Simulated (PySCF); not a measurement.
# C2H5AlFS− (SMILES FC[C]([AlH3-])=S): MP2/6-31G(d) (spherical functions)

Aim: the vertical ionisation energy of C2H5AlFS− at MP2/6-31G* (spherical functions), from 2 runs. The job is set up through a Python script.

The calculation is run with PySCF 2.14.0.

## 1. Starting point

The species is C2H5AlFS− (10 atoms), meant as a singlet with charge -1. As SMILES, `FC[C]([AlH3-])=S`. The shape comes from GFN2-xTB, which is rough for such elements, and wasn't checked as a minimum. This is one conformer, not always the lowest.

Bond lengths: F1–C2 1.400 Å, C2–C3 1.479 Å, C3–Al4 2.081 Å, C3–S5 1.652 Å, C2–H6 1.098 Å, C2–H7 1.098 Å, Al4–H8 1.609 Å, Al4–H9 1.601 Å, Al4–H10 1.610 Å. Some angles: F1–C2–C3 118.6°, C2–C3–Al4 157.4°, C2–C3–S5 120.2°, Al4–C3–S5 82.4°, F1–C2–H6 105.6°, F1–C2–H7 105.6°, C3–C2–H6 108.9°, C3–C2–H7 109.0°, C3–Al4–H8 91.7°, C3–Al4–H9 132.2°.

## 2. A single-point energy at MP2/6-31G(d) (spherical functions)

Contents of run.py:

```python
# FC[C]([AlH3-])=S
from pyscf import gto, mp

mol = gto.M(
    atom='''
F   -0.833940   0.915380  -2.492770
C   -0.636000   1.120720  -1.122140
C   -0.059380   0.022100  -0.317030
Al   0.622890  -0.957750   1.387340
S    0.357680  -1.405410  -1.037300
H    0.017810   1.999310  -1.046340
H   -1.622860   1.381580  -0.717090
H    1.762800   0.151710   1.626840
H    1.204070  -2.431330   1.621850
H   -0.813070  -0.796310   2.096640
''',
    max_memory=1860,
    verbose=4,
    charge=-1,
    basis='6-31g*',
)

calc0 = mol.RHF()
calc0.conv_tol = 1e-10
calc0.kernel()
if not calc0.converged:
    calc0 = calc0.newton().run(calc0.mo_coeff, calc0.mo_occ)

pt = mp.MP2(calc0, frozen=13).run()
e_tot = pt.e_tot
print(f'total energy: {e_tot:.8f} hartree')
```

Started as:

```bash
OMP_NUM_THREADS=1 python run.py
```

Standard output:

```text
PySCF version 2.14.0

[INPUT] num. atoms = 10
[INPUT] num. electrons = 56
[INPUT] charge = -1
[INPUT] spin (= nelec alpha-beta = 2S) = 0
[INPUT] symmetry False subgroup None
[INPUT] Mole.unit = angstrom
[INPUT] Symbol           X                Y                Z      unit          X                Y                Z       unit  Magmom
[INPUT]  1 F     -0.833940000000   0.915380000000  -2.492770000000 AA   -1.575918204320   1.729817499904  -4.710652591532 Bohr   0.0
[INPUT]  2 C     -0.636000000000   1.120720000000  -1.122140000000 AA   -1.201865815223   2.117853862323  -2.120537273419 Bohr   0.0
[INPUT]  3 C     -0.059380000000   0.022100000000  -0.317030000000 AA   -0.112211937277   0.041762947353  -0.599099873271 Bohr   0.0
[INPUT]  4 Al     0.622890000000  -0.957750000000   1.387340000000 AA    1.177091505730  -1.809885195802   2.621692641654 Bohr   0.0
[INPUT]  5 S      0.357680000000  -1.405410000000  -1.037300000000 AA    0.675917240234  -2.655839992725  -1.960212909011 Bohr   0.0
[INPUT]  6 H      0.017810000000   1.999310000000  -1.046340000000 AA    0.033656022279   3.778148338104  -1.977296033177 Bohr   0.0
[INPUT]  7 H     -1.622860000000   1.381580000000  -0.717090000000 AA   -3.066760938512   2.610807819177  -1.355103706664 Bohr   0.0
[INPUT]  8 H      1.762800000000   0.151710000000   1.626840000000 AA    3.331209212383   0.286690350358   3.074282048487 Bohr   0.0
[INPUT]  9 H      1.204070000000  -2.431330000000   1.621850000000 AA    2.275362534805  -4.594547818439   3.064852315126 Bohr   0.0
[INPUT] 10 H     -0.813070000000  -0.796310000000   2.096640000000 AA   -1.536479620100  -1.504807810252   3.962075381808 Bohr   0.0

nuclear repulsion = 262.239443285177
number of shells = 44
number of NR pGTOs = 203
number of NR cGTOs = 88
basis = 6-31g*
ecp = {}

******** <class 'pyscf.scf.hf.RHF'> ********
method = RHF
initial guess = minao
damping factor = 0
level_shift factor = 0
DIIS = <class 'pyscf.scf.diis.CDIIS'>
diis_start_cycle = 1
diis_space = 8
diis_damp = 0
SCF conv_tol = 1e-10
SCF conv_tol_grad = None
SCF max_cycles = 50
direct_scf = True
direct_scf_tol = 1e-13
Set gradient conv threshold to 1e-05
Initial guess from minao.
init E= -817.757117187697
  HOMO = -0.174596164770645  LUMO = -0.0372430392130121  gap/eV = 3.73757
cycle= 1 E= -817.316105983472  delta_E= 0.441  |g|= 0.634  |ddm|= 2.89
  HOMO = -0.11142934403149  LUMO = 0.195719299068964  gap/eV = 8.35794
cycle= 2 E= -817.392149401  delta_E= -0.076  |g|= 0.427  |ddm|= 0.971
  HOMO = -0.118205712445071  LUMO = 0.241112929006227  gap/eV = 9.77756
cycle= 3 E= -817.432530519167  delta_E= -0.0404  |g|= 0.066  |ddm|= 0.489
  HOMO = -0.129118735012794  LUMO = 0.236020156428492  gap/eV = 9.93594
cycle= 4 E= -817.434646873895  delta_E= -0.00212  |g|= 0.0217  |ddm|= 0.148
  HOMO = -0.127440939954668  LUMO = 0.240637566109537  gap/eV = 10.01593
cycle= 5 E= -817.434846148486  delta_E= -0.000199  |g|= 0.00652  |ddm|= 0.0463
  HOMO = -0.127233872777479  LUMO = 0.240434430162674  gap/eV = 10.00476
cycle= 6 E= -817.434873535426  delta_E= -2.74e-05  |g|= 0.002  |ddm|= 0.0203
  HOMO = -0.127327732354348  LUMO = 0.240603454549434  gap/eV = 10.01192
cycle= 7 E= -817.434877483214  delta_E= -3.95e-06  |g|= 0.000966  |ddm|= 0.00765
  HOMO = -0.12732195798052  LUMO = 0.240631433692494  gap/eV = 10.01252
cycle= 8 E= -817.434878216372  delta_E= -7.33e-07  |g|= 0.000287  |ddm|= 0.00324
  HOMO = -0.127311927408222  LUMO = 0.240637331628888  gap/eV = 10.01241
cycle= 9 E= -817.434878316134  delta_E= -9.98e-08  |g|= 9.98e-05  |ddm|= 0.0011
  HOMO = -0.127305649633549  LUMO = 0.240636043457942  gap/eV = 10.01220
cycle= 10 E= -817.434878329838  delta_E= -1.37e-08  |g|= 3.34e-05  |ddm|= 0.000432
  HOMO = -0.127305638024191  LUMO = 0.240636600015407  gap/eV = 10.01222
cycle= 11 E= -817.434878331668  delta_E= -1.83e-09  |g|= 1.01e-05  |ddm|= 0.000175
  HOMO = -0.127304740958157  LUMO = 0.240638245227059  gap/eV = 10.01224
cycle= 12 E= -817.434878331865  delta_E= -1.97e-10  |g|= 5.48e-06  |ddm|= 4.5e-05
  HOMO = -0.127305259228387  LUMO = 0.240637735618488  gap/eV = 10.01224
cycle= 13 E= -817.434878331927  delta_E= -6.21e-11  |g|= 3.62e-06  |ddm|= 2.57e-05
  HOMO = -0.127305136866638  LUMO = 0.240638040898528  gap/eV = 10.01224
Extra cycle  E= -817.434878331948  delta_E= -2.11e-11  |g|= 2.67e-06  |ddm|= 1.04e-05
converged SCF energy = -817.434878331948

******** <class 'pyscf.mp.mp2.RMP2'> ********
nocc = 15, nmo = 75
frozen orbitals 13
E(RMP2) = -818.038870570359  E_corr = -0.603992238410962
E(SCS-RMP2) = -818.028146417189  E_corr = -0.593268085240627
E_corr(same-spin) = -0.151756847137531
E_corr(oppo-spin) = -0.45223539127343
total energy: -818.03887057 hartree
```

It took 3 s on 1 thread of Arm Neoverse V1, shared host; peak memory 0.21 GiB.

## 3. Doublet neutral C2H5AlFS

Contents of job.py:

```python
from pyscf import gto, scf, mp

mol = gto.Mole()
mol.atom = '''
F     -0.833940     0.915380    -2.492770
C     -0.636000     1.120720    -1.122140
C     -0.059380     0.022100    -0.317030
Al     0.622890    -0.957750     1.387340
S      0.357680    -1.405410    -1.037300
H      0.017810     1.999310    -1.046340
H     -1.622860     1.381580    -0.717090
H      1.762800     0.151710     1.626840
H      1.204070    -2.431330     1.621850
H     -0.813070    -0.796310     2.096640
'''
mol.max_memory = 1860
mol.spin = 1
mol.verbose = 3
mol.basis = '6-31g*'
mol.build()

hf = scf.UHF(mol)
hf.conv_tol = 1e-10
hf.kernel()
if not hf.converged:
    hf = hf.newton().run(hf.mo_coeff, hf.mo_occ)

pt = mp.MP2(hf, frozen=13).run()
e_tot = pt.e_tot
print('E(%s) = %.9f' % ('MP2', e_tot))
```

Started as:

```bash
OMP_NUM_THREADS=1 python job.py
```

Standard output:

```text
converged SCF energy = -817.34311476005  <S^2> = 0.78077775  2S+1 = 2.0305445
E(UMP2) = -817.943219386506  E_corr = -0.600104626457019
E(SCS-UMP2) = -817.931151587706  E_corr = -0.588036827656255
E(MP2) = -817.943219387
```

Run time: 5.4 s. Hardware: 1 thread of Arm Neoverse V1, shared host; peak memory 0.22 GiB.

## 4. Outcome

Level: MP2/6-31G* (spherical functions), 13 core orbitals frozen.

| quantity | value |
| --- | --- |
| singlet C2H5AlFS−: total energy | -818.03887 Eh |
| singlet C2H5AlFS−: HOMO energy (Hartree–Fock orbitals) | -3.46 eV |
| singlet C2H5AlFS−: LUMO energy (Hartree–Fock orbitals) | 6.55 eV |
| singlet C2H5AlFS−: HOMO–LUMO gap (to an unbound level, set by the basis) | 10.01 eV |
| singlet C2H5AlFS−: correlation energy (13 core orbitals frozen) | -604.0 mEh |
| doublet neutral C2H5AlFS: total energy | -817.94322 Eh |
| doublet neutral C2H5AlFS: dipole moment (Hartree–Fock density) | 3.88 D |
| doublet neutral C2H5AlFS: HOMO energy (Hartree–Fock orbitals) (highest over α and β) | -10.26 eV |
| doublet neutral C2H5AlFS: LUMO energy (Hartree–Fock orbitals) (lowest over α and β) | -1.48 eV |
| doublet neutral C2H5AlFS: correlation energy (13 core orbitals frozen) | -600.1 mEh |
| doublet neutral C2H5AlFS: ⟨S²⟩ of the reference determinant | 0.781 |
| vertical detachment energy (to the doublet neutral) | 2.603 eV |

What this shows: The vertical ionisation energy comes to 2.60 eV (60 kcal/mol). Mulliken charges (doublet neutral C2H5AlFS) of the mean-field density run from -0.44 on F1 to +0.41 on Al4.
